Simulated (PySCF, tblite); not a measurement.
# C₃H₁₃ClGe₂Si: geometry, infrared bands and NMR shifts

What infrared bands and NMR shifts should C₃H₁₃ClGe₂Si (`[SiH3][CH2][Ge@@H]([CH2]Cl)[CH2][GeH3]`) show?

The runs use tblite 0.8.0 and PySCF 2.14.0, with density-fitted response routines of our own; the level of theory stands in each step. All values are computed, except where a source is named. Atoms are numbered from 0 throughout.

## (1) The molecule as given

20 atoms, charge 0, multiplicity 1; geometry from: force field or distance geometry start.

Bonds of the start (Å): Si0–C1 1.86, C1–Ge2 1.94, Ge2–C3 1.94, C3–Cl4 1.77, Ge2–C5 1.94, C5–Ge6 1.96, Si0–H7 1.47, Si0–H8 1.47, Si0–H9 1.49, C1–H10 1.11, C1–H11 1.11, Ge2–H12 1.55, C3–H13 1.11, C3–H14 1.12, C5–H15 1.09, C5–H16 1.11, Ge6–H17 1.56, Ge6–H18 1.53, Ge6–H19 1.55.

## (2) Relaxing the molecule with GFN2-xTB

What the job is given:

```
{"job": {"kind": "relax", "xc": "GFN2-xTB", "basis": "xTB"}, "charge": 0, "multiplicity": 1}
Si    -2.539300    -1.001800     0.172100
C     -1.758600     0.087000    -1.117300
Ge     0.066000     0.588400    -0.671300
C      0.136600     2.206800     0.389600
Cl     1.168600     3.410400    -0.390900
C      0.907000    -0.890100     0.267700
Ge     2.815000    -0.988000    -0.162700
H     -2.888000    -2.309200    -0.406700
H     -1.670100    -1.260200     1.332800
H     -3.821400    -0.368500     0.589900
H     -1.727900    -0.433800    -2.091900
H     -2.357000     1.013900    -1.233600
H      0.838700     0.850800    -1.984600
H     -0.856700     2.685100     0.520000
H      0.547400     2.040700     1.417300
H      0.366300    -1.793500    -0.032300
H      0.855000    -0.744500     1.369000
H      3.640600    -0.380800     1.010500
H      3.127300    -0.207400    -1.444800
H      3.145500    -2.494700    -0.355400
```

Run with:

```sh
OMP_NUM_THREADS=1 python probes_run.py task.json out
```

This one command runs all jobs of the session in turn.

Standard output:

```text
step      E/eV     max force
  0    -629.35461    1.695
  1    -629.47597    0.642
  2    -629.52143    0.453
  3    -629.54946    0.379
  4    -629.57251    0.311
  5    -629.58354    0.323
  6    -629.59402    0.258
  7    -629.60300    0.217
  8    -629.61307    0.253
  9    -629.62034    0.237
 10    -629.62502    0.167
 11    -629.62779    0.164
 12    -629.63034    0.178
 13    -629.63300    0.148
 14    -629.63520    0.124
 15    -629.63692    0.100
 16    -629.63859    0.137
 17    -629.64059    0.174
 18    -629.64293    0.143
 19    -629.64514    0.109
 20    -629.64705    0.122
 21    -629.64896    0.131
 22    -629.65091    0.148
 23    -629.65259    0.114
 24    -629.65389    0.085
 25    -629.65497    0.106
 26    -629.65612    0.103
 27    -629.65744    0.098
 28    -629.65869    0.096
 29    -629.65975    0.085
 30    -629.66077    0.089
 31    -629.66179    0.083
 32    -629.66274    0.073
 33    -629.66356    0.075
 34    -629.66431    0.083
 35    -629.66510    0.084
 36    -629.66595    0.080
 37    -629.66683    0.061
 38    -629.66784    0.068
 39    -629.66922    0.093
 40    -629.67114    0.128
 41    -629.67346    0.144
 42    -629.67568    0.101
 43    -629.67750    0.106
 44    -629.67916    0.108
 45    -629.68128    0.114
 46    -629.68437    0.156
 47    -629.68855    0.200
 48    -629.69348    0.217
 49    -629.69811    0.196
 50    -629.70174    0.166
 51    -629.70537    0.154
 52    -629.70917    0.198
 53    -629.71223    0.352
 54    -629.71840    0.248
 55    -629.72411    0.158
 56    -629.72816    0.185
 57    -629.73419    0.244
 58    -629.73977    0.239
 59    -629.74312    0.162
 60    -629.74601    0.095
 61    -629.74825    0.094
 62    -629.75183    0.154
 63    -629.75474    0.162
 64    -629.75819    0.101
 65    -629.76047    0.108
 66    -629.76230    0.091
 67    -629.76397    0.108
 68    -629.76621    0.096
 69    -629.76878    0.126
 70    -629.77119    0.113
 71    -629.77310    0.075
 72    -629.77436    0.096
 73    -629.77533    0.074
 74    -629.77632    0.075
 75    -629.77813    0.094
 76    -629.77949    0.125
 77    -629.78260    0.149
 78    -629.78551    0.130
 79    -629.78792    0.083
 80    -629.78939    0.087
 81    -629.79064    0.081
 82    -629.79213    0.097
 83    -629.79395    0.109
 84    -629.79563    0.090
 85    -629.79684    0.082
 86    -629.79774    0.084
 87    -629.79864    0.088
 88    -629.79977    0.102
 89    -629.80134    0.084
 90    -629.80253    0.072
 91    -629.80334    0.072
 92    -629.80409    0.059
 93    -629.80492    0.075
 94    -629.80603    0.092
 95    -629.80755    0.099
 96    -629.80951    0.112
 97    -629.81185    0.108
 98    -629.81462    0.112
 99    -629.81791    0.135
100    -629.82123    0.146
101    -629.82362    0.137
102    -629.82545    0.137
103    -629.82748    0.119
104    -629.82986    0.101
105    -629.83300    0.136
106    -629.83910    0.162
107    -629.84451    0.177
108    -629.84865    0.124
109    -629.85292    0.117
110    -629.85791    0.143
111    -629.86325    0.201
112    -629.86542    0.257
113    -629.87223    0.231
114    -629.87480    0.112
115    -629.87674    0.082
116    -629.87842    0.091
117    -629.87961    0.096
118    -629.88143    0.127
119    -629.88349    0.082
120    -629.88533    0.069
121    -629.88618    0.063
122    -629.88703    0.086
123    -629.88820    0.097
124    -629.88943    0.106
125    -629.89078    0.079
126    -629.89180    0.065
127    -629.89250    0.069
128    -629.89323    0.061
129    -629.89422    0.072
130    -629.89521    0.069
131    -629.89572    0.063
132    -629.89632    0.057
133    -629.89681    0.042
134    -629.89723    0.054
135    -629.89756    0.050
136    -629.89789    0.043
137    -629.89829    0.051
138    -629.89878    0.057
139    -629.89931    0.064
140    -629.89990    0.063
141    -629.90059    0.054
142    -629.90135    0.064
143    -629.90206    0.066
144    -629.90254    0.047
145    -629.90284    0.033
146    -629.90303    0.024
147    -629.90316    0.022
148    -629.90325    0.018
149    -629.90333    0.020
150    -629.90339    0.018
151    -629.90343    0.012
152    -629.90346    0.010
153    -629.90348    0.010
154    -629.90351    0.014
155    -629.90354    0.016
156    -629.90357    0.016
157    -629.90361    0.013
158    -629.90366    0.020
159    -629.90371    0.020
160    -629.90374    0.013
161    -629.90378    0.015
162    -629.90381    0.017
163    -629.90386    0.026
164    -629.90393    0.028
165    -629.90399    0.019
166    -629.90403    0.014
167    -629.90406    0.013
168    -629.90410    0.019
169    -629.90415    0.022
170    -629.90422    0.024
171    -629.90430    0.024
172    -629.90437    0.025
173    -629.90443    0.021
174    -629.90450    0.023
175    -629.90457    0.025
176    -629.90465    0.024
177    -629.90473    0.029
178    -629.90479    0.027
179    -629.90484    0.015
180    -629.90488    0.012
181    -629.90490    0.011
182    -629.90492    0.013
183    -629.90494    0.011
184    -629.90496    0.010
185    -629.90498    0.009
```

Relaxation path: (not every step is listed)

```csv
step,energy from step 0 (eV),largest force (eV/Å)
0,0.0000,1.6954
1,-0.1214,0.6424
2,-0.1668,0.4526
3,-0.1948,0.3794
4,-0.2179,0.3114
5,-0.2289,0.3225
6,-0.2394,0.2578
7,-0.2484,0.2165
8,-0.2585,0.2525
25,-0.3004,0.1059
42,-0.3211,0.1012
59,-0.3885,0.1618
76,-0.4249,0.1254
93,-0.4503,0.0745
110,-0.5033,0.1426
127,-0.5379,0.0695
144,-0.5479,0.0474
161,-0.5492,0.0149
178,-0.5502,0.0269
180,-0.5503,0.0117
181,-0.5503,0.0114
182,-0.5503,0.0134
183,-0.5503,0.0114
184,-0.5503,0.0105
185,-0.5504,0.0093
```

Close pairs (by a distance rule), those that changed most:

```csv
bond,before (Å),after (Å),change (Å)
Ge6–H17,1.558,1.491,-0.067
Ge2–C3,1.936,1.990,+0.054
Ge6–H19,1.555,1.506,-0.048
Ge6–H18,1.533,1.490,-0.043
C1–Ge2,1.944,1.986,+0.042
Si0–C1,1.859,1.898,+0.038
C3–H14,1.119,1.088,-0.031
Ge2–C5,1.943,1.974,+0.031
```

The end geometry stands in the next job.

## (3) Infrared spectrum with GFN2-xTB

What the job is given:

```
{"job": {"kind": "ir", "xc": "GFN2-xTB", "basis": "xTB"}, "charge": 0, "multiplicity": 1}
Si    -2.764330    -0.643059     0.526297
C     -1.994519     0.030860    -1.072061
Ge    -0.060963     0.460873    -0.932502
C      0.243163     1.909680     0.398058
Cl     1.966716     2.327590     0.319625
C      1.044909    -1.091384    -0.418914
Ge     2.941894    -0.727930    -0.017216
H     -2.129996    -1.915414     0.883383
H     -2.577176     0.325653     1.611557
H     -4.194617    -0.861339     0.295790
H     -2.125674    -0.695661    -1.872382
H     -2.520770     0.933022    -1.380533
H      0.435183     1.027548    -2.253159
H     -0.316957     2.816540     0.180889
H      0.032700     1.604660     1.420665
H      1.009319    -1.817777    -1.231572
H      0.594350    -1.572336     0.449838
H      3.150177    -0.194534     1.359339
H      3.602842     0.145882    -1.026905
H      3.658601    -2.052191    -0.062625
```

Standard output:

```text
mode    cm-1     km/mol
  1      20.3      0.40
  2      27.7      0.43
  3      51.1      2.19
  4      81.1      2.85
  5      90.0      0.43
  6     117.9      1.60
  7     125.5      0.10
  8     146.1      0.88
  9     173.7      1.70
 10     216.8      5.55
 11     271.8      0.69
 12     442.8      8.82
 13     459.2     19.22
 14     475.5      3.98
 15     490.0     26.68
 16     542.0     11.65
 17     567.0     46.15
 18     582.7     30.45
 19     601.7     28.17
 20     658.2    185.35
 21     661.5    308.26
 22     684.1     99.10
 23     711.6    284.94
 24     717.4     25.67
 25     738.8     73.69
 26     765.5     58.10
 27     777.5    299.84
 28     787.0     71.01
 29     788.7    357.38
 30     800.0    340.71
 31     859.7    149.92
 32     893.9     90.28
 33     992.3      0.35
 34    1005.3      0.71
 35    1074.5      2.64
 36    1094.1     37.10
 37    1098.7     97.23
 38    1156.7      1.22
 39    1414.9      5.37
 40    1424.4      0.35
 41    1435.1      1.19
 42    1873.9    382.72
 43    1950.5    353.80
 44    2049.2    438.96
 45    2098.6    395.79
 46    2229.1    292.10
 47    2237.3    283.98
 48    2250.5    353.97
 49    2948.4     34.39
 50    2958.1     15.39
 51    2972.8     33.30
 52    2979.7     11.51
 53    2980.0     13.43
 54    2981.9     23.78
```

Which atoms move in the most intense modes:

```csv
cm⁻¹,km/mol,atoms
662,308.3,C5 53 %
789,357.4,"H9 35 %, H7 18 %, H18 10 %"
800,340.7,"H9 27 %, H7 21 %, Si0 19 %, H8 15 %"
1874,382.7,H12 98 %
1950,353.8,H19 83 %
2049,439.0,"H17 48 %, H18 35 %, H19 16 %"
2099,395.8,"H18 56 %, H17 42 %"
2250,354.0,H9 96 %
```

## (4) Shielding tensors: PBE0/pcSseg-1

Same as in step 3 but for these lines:

```diff
@@ -1,2 +1,2 @@
-{"job": {"kind": "ir", "xc": "GFN2-xTB", "basis": "xTB"}, "charge": 0, "multiplicity": 1}
+{"job": {"kind": "nmr", "xc": "PBE0", "basis": "pcSseg-1"}, "charge": 0, "multiplicity": 1}
 Si    -2.764330    -0.643059     0.526297
```

With the program's defaults for keys left out, this is: GIAO PBE0/pcSseg-1 NMR shielding, non-relativistic, gas phase.

Standard output:

```text
coarse grid: 75240 points
cycle   1  E = -5024.2812317171  dE = -1.101e+00  |g| = 1.243e+00  |ddm| = 4.132e+00
cycle   2  E = -5024.2311963341  dE =  5.004e-02  |g| = 1.263e+00  |ddm| = 1.257e+00
cycle   3  E = -5024.3952559567  dE = -1.641e-01  |g| = 1.328e-01  |ddm| = 8.151e-01
cycle   4  E = -5024.3982538311  dE = -2.998e-03  |g| = 5.149e-02  |ddm| = 1.602e-01
cycle   5  E = -5024.3989188537  dE = -6.650e-04  |g| = 6.872e-03  |ddm| = 5.315e-02
cycle   6  E = -5024.3989288550  dE = -1.000e-05  |g| = 2.249e-03  |ddm| = 9.147e-03
cycle   7  E = -5024.3989299544  dE = -1.099e-06  |g| = 6.630e-04  |ddm| = 2.692e-03
final grid: 153208 points
cycle   8  E = -5024.3989050348  dE = -5.221e-08  |g| = 8.757e-04  |ddm| = 3.014e-03
cycle   9  E = -5024.3989048505  dE =  1.844e-07  |g| = 1.233e-03  |ddm| = 1.789e-03
cycle  10  E = -5024.3989052183  dE = -3.679e-07  |g| = 6.127e-05  |ddm| = 1.057e-03
cycle  11  E = -5024.3989052192  dE = -8.513e-10  |g| = 1.541e-05  |ddm| = 6.903e-05
converged SCF energy = -5024.3989052192

GIAO shielding tensors (ppm)
atom      isotropic    diamagn.    paramagn.     s11        s22        s33       span
  0 Si     425.539     879.436    -453.896    403.282    407.856    465.480     62.198
  1 C      193.312     255.278     -61.966    181.699    196.783    201.454     19.755
  2 Ge    1366.578    2756.004   -1389.426   1298.177   1391.905   1409.652    111.476
  3 C      151.527     250.972     -99.445    120.966    144.779    188.836     67.871
  4 Cl     901.817    1147.753    -245.936    833.759    864.847   1006.845    173.086
  5 C      197.757     254.406     -56.649    191.592    199.307    202.373     10.781
  6 Ge    1552.282    2752.990   -1200.708   1495.461   1506.139   1655.246    159.785
  7 H       27.719      29.674      -1.955     23.315     27.594     32.249      8.935
  8 H       27.959      29.758      -1.799     23.488     27.766     32.623      9.135
  9 H       27.568      28.153      -0.584     23.552     24.738     34.415     10.862
 10 H       31.715      31.137       0.578     25.954     28.920     40.270     14.316
 11 H       31.685      30.859       0.826     25.608     29.050     40.398     14.790
 12 H       27.102      30.411      -3.309     20.470     22.691     38.146     17.676
 13 H       28.573      30.620      -2.047     21.193     28.577     35.948     14.755
 14 H       28.411      31.731      -3.320     22.365     28.358     34.509     12.143
 15 H       31.742      31.544       0.198     24.258     30.047     40.920     16.661
 16 H       31.494      33.256      -1.762     24.262     30.622     39.598     15.336
 17 H       27.729      28.674      -0.945     20.190     24.789     38.208     18.018
 18 H       27.765      28.721      -0.956     20.312     24.871     38.112     17.800
 19 H       27.906      27.892       0.014     20.299     22.306     41.113     20.814
```

Wall time 64 s (1 thread of Arm Neoverse V2, shared host); peak memory 1.1 GiB.

Shifts follow as δ = σ(reference) − σ, with reference shieldings (ppm) from runs at the same level and on the same kind of geometry: 1H TMS 31.72, 13C TMS 186.9, 29Si TMS 349.2, 73Ge GeMe4 1331, 35Cl HCl 950. The references are single molecules in the gas phase. Atoms listed in one row are averaged.

```csv
atoms,environment,σ (ppm),δ (ppm)
C3,sp3 CH2 bonded to Cl and Ge,151.5,35.4
C1,sp3 CH2 bonded to Ge and Si,193.3,-6.4
C5,sp3 CH2 bonded to 2 Ge,197.8,-10.8
H12,hydrogen on a germanium bonded to 3 C,27.10,4.61
"H7, H8, H9",hydrogen on a silicon bonded to C,27.75,3.97
"H17, H18, H19",hydrogen on a germanium bonded to C,27.80,3.92
H14,hydrogen on an sp3 CH2 bonded to Cl and Ge,28.41,3.31
H13,hydrogen on an sp3 CH2 bonded to Cl and Ge,28.57,3.14
H16,hydrogen on an sp3 CH2 bonded to 2 Ge,31.49,0.22
H11,hydrogen on an sp3 CH2 bonded to Ge and Si,31.69,0.03
H10,hydrogen on an sp3 CH2 bonded to Ge and Si,31.71,0.00
H15,hydrogen on an sp3 CH2 bonded to 2 Ge,31.74,-0.02
Si0,"silicon bonded to C, 3 H",425.5,-76.4
Ge2,"germanium bonded to 3 C, H",1367,-36
Ge6,"germanium bonded to C, 3 H",1552,-221
Cl4,chlorine bonded to C,902,48
```

Charges from the same density, by scheme (e):

```csv
atoms,Mulliken,IAO,Hirshfeld,ESP fit
Si0,0.50,0.60,0.31,0.52
C1,-0.78,-0.79,-0.24,-0.62
Ge2,0.61,0.79,0.36,0.65
C3,-0.44,-0.50,-0.12,-0.50
Cl4,-0.15,-0.08,-0.02,-0.12
C5,-0.77,-0.75,-0.23,-0.55
Ge6,0.24,0.49,0.27,0.36
```

Mayer bond orders: Si0–C1 0.90, C1–Ge2 0.97, Ge2–C3 0.87, C3–Cl4 0.94, Ge2–C5 0.95, C5–Ge6 0.91.

## (5) Summary of results

```
                                                              quantity                                                      value
                             strongest single infrared mode (GFN2-xTB)                                      2049 cm⁻¹, 439 km/mol
                                          zero-point energy (GFN2-xTB)                                              83.7 kcal/mol
                                13C shifts against TMS (PBE0/pcSseg-1)                                      35.4, -6.4, -10.8 ppm
1H shifts against TMS (PBE0/pcSseg-1, means over atoms taken as alike)  4.61, 3.97, 3.92, 3.31, 3.14, 0.22, 0.03, 0.00, -0.02 ppm
                               29Si shifts against TMS (PBE0/pcSseg-1)                                                  -76.4 ppm
                             73Ge shifts against GeMe4 (PBE0/pcSseg-1)                                              -36, -221 ppm
                               35Cl shifts against HCl (PBE0/pcSseg-1)                                                     48 ppm
```

**Reading.** Over 185 steps the energy fell by 0.550 eV; of the close pairs, Ge6–H17 changed most, 1.558 to 1.491 Å. All 54 modes are real, so the xTB geometry is a minimum. The strongest single mode, at 2049 cm⁻¹, moves mainly H17 and H18. GFN2-xTB is a fitted tight-binding method: band positions and strengths are rough. Its intensities can rank the bands wrongly. At PBE0/pcSseg-1: The widest tensor belongs to Cl4: span 173 ppm, with a paramagnetic part of -246 ppm. Spin-orbit coupling is left out, which matters for shieldings and couplings at and beside the heavy atoms.
